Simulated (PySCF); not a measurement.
# C2H3NSi (SMILES N#C[C][SiH3]): UBP86/6-31G(d) (spherical functions)

What is the vertical ionisation energy of C2H3NSi at UBP86/6-31G* (spherical functions)? Input form: a Python script.

The calculation is run with PySCF 2.14.0.

## 1. The system as given

The species is C2H3NSi (7 atoms), meant as a triplet with charge 0. As SMILES, `N#C[C][SiH3]`. Geometry: relaxed at GFN2-xTB.

Bond lengths: N1–C2 1.188 Å, C2–C3 1.292 Å, C3–Si4 1.827 Å, Si4–H5 1.465 Å, Si4–H6 1.465 Å, Si4–H7 1.465 Å. Angles: N1–C2–C3 179.8°, C2–C3–Si4 179.5°, C3–Si4–H5 107.6°, C3–Si4–H6 107.6°, C3–Si4–H7 107.5°, H5–Si4–H6 111.3°, H5–Si4–H7 111.3°, H6–Si4–H7 111.3°.

## 2. A single-point energy at UBP86/6-31G(d) (spherical functions)

The input, input.py:

```python
from pyscf import gto, dft

mol = gto.M(
    atom='''
N    1.767780  -2.046510   1.663930
C    1.105540  -1.279570   1.043060
C    0.389550  -0.442360   0.367860
Si  -0.630420   0.729400  -0.593680
H    0.271350   1.723710  -1.179810
H   -1.580440   1.353400   0.330650
H   -1.323360  -0.038070  -1.632000
''',
    basis='6-31g*',
    max_memory=1860,
    verbose=3,
    spin=2,
)

myscf = dft.UKS(mol, xc='bp86')
myscf.conv_tol = 1e-10
myscf.grids.level = 7
myscf.kernel()
if not myscf.converged:
    myscf = myscf.newton().run(myscf.mo_coeff, myscf.mo_occ)

e_final = myscf.e_tot
print(f'total energy: {e_final:.8f} hartree')
```

On the command line:

```sh
$ OMP_NUM_THREADS=1 python input.py
```

Standard output:

```text
WARN: HOMO -0.239629291424396 >= LUMO -0.239656657933435

converged SCF energy = -422.133835386711  <S^2> = 2.0234949  2S+1 = 3.0156226
total energy: -422.13383539 hartree
```

Wall time 44 s (1 thread of Arm Neoverse V1, shared host); peak memory 0.37 GiB.

## 3. The doublet cation

The input, calc.py:

```python
from pyscf import gto, dft

system = gto.Mole()
system.atom = '''
N        1.767780      -2.046510       1.663930
C        1.105540      -1.279570       1.043060
C        0.389550      -0.442360       0.367860
Si      -0.630420       0.729400      -0.593680
H        0.271350       1.723710      -1.179810
H       -1.580440       1.353400       0.330650
H       -1.323360      -0.038070      -1.632000
'''
system.verbose = 4
system.basis = '6-31g*'
system.charge = 1
system.max_memory = 1860
system.spin = 1
system.build()

ks = dft.UKS(system, xc='bp86')
ks.grids.level = 7
ks.conv_tol = 1e-10
ks.kernel()
if not ks.converged:
    ks = ks.newton().run(ks.mo_coeff, ks.mo_occ)

e_tot = ks.e_tot
print('Final energy', e_tot)
```

On the command line:

```sh
$ OMP_NUM_THREADS=1 python calc.py
```

Standard output:

```text
PySCF version 2.14.0

[... 55 lines left out ...]
[... the frontier-level lines of each cycle are left out ...]
[... 116 lines left out ...]
converged SCF energy = -421.780848019417  <S^2> = 0.76067499  2S+1 = 2.0106466
Final energy -421.780848019417
```

Wall time 91 s (1 thread of Arm Neoverse V1, shared host); peak memory 0.37 GiB.

## 4. Outcome

At UBP86/6-31G* (spherical functions):

```
                                           quantity          value
                      triplet C2H3NSi: total energy  -422.13384 Eh
                     triplet C2H3NSi: dipole moment         3.48 D
triplet C2H3NSi: HOMO energy (highest over α and β)       -6.21 eV
 triplet C2H3NSi: LUMO energy (lowest over α and β)       -4.45 eV
                              triplet C2H3NSi: ⟨S²⟩          2.023
                       doublet cation: total energy  -421.78085 Eh
 doublet cation: HOMO energy (highest over α and β)      -13.11 eV
  doublet cation: LUMO energy (lowest over α and β)      -12.88 eV
                               doublet cation: ⟨S²⟩          0.761
 vertical ionisation energy (to the doublet cation)       9.605 eV
```

The vertical ionisation energy comes to 9.61 eV (222 kcal/mol). Mulliken charges (triplet C2H3NSi) run from -0.31 on N1 to +0.24 on Si4.
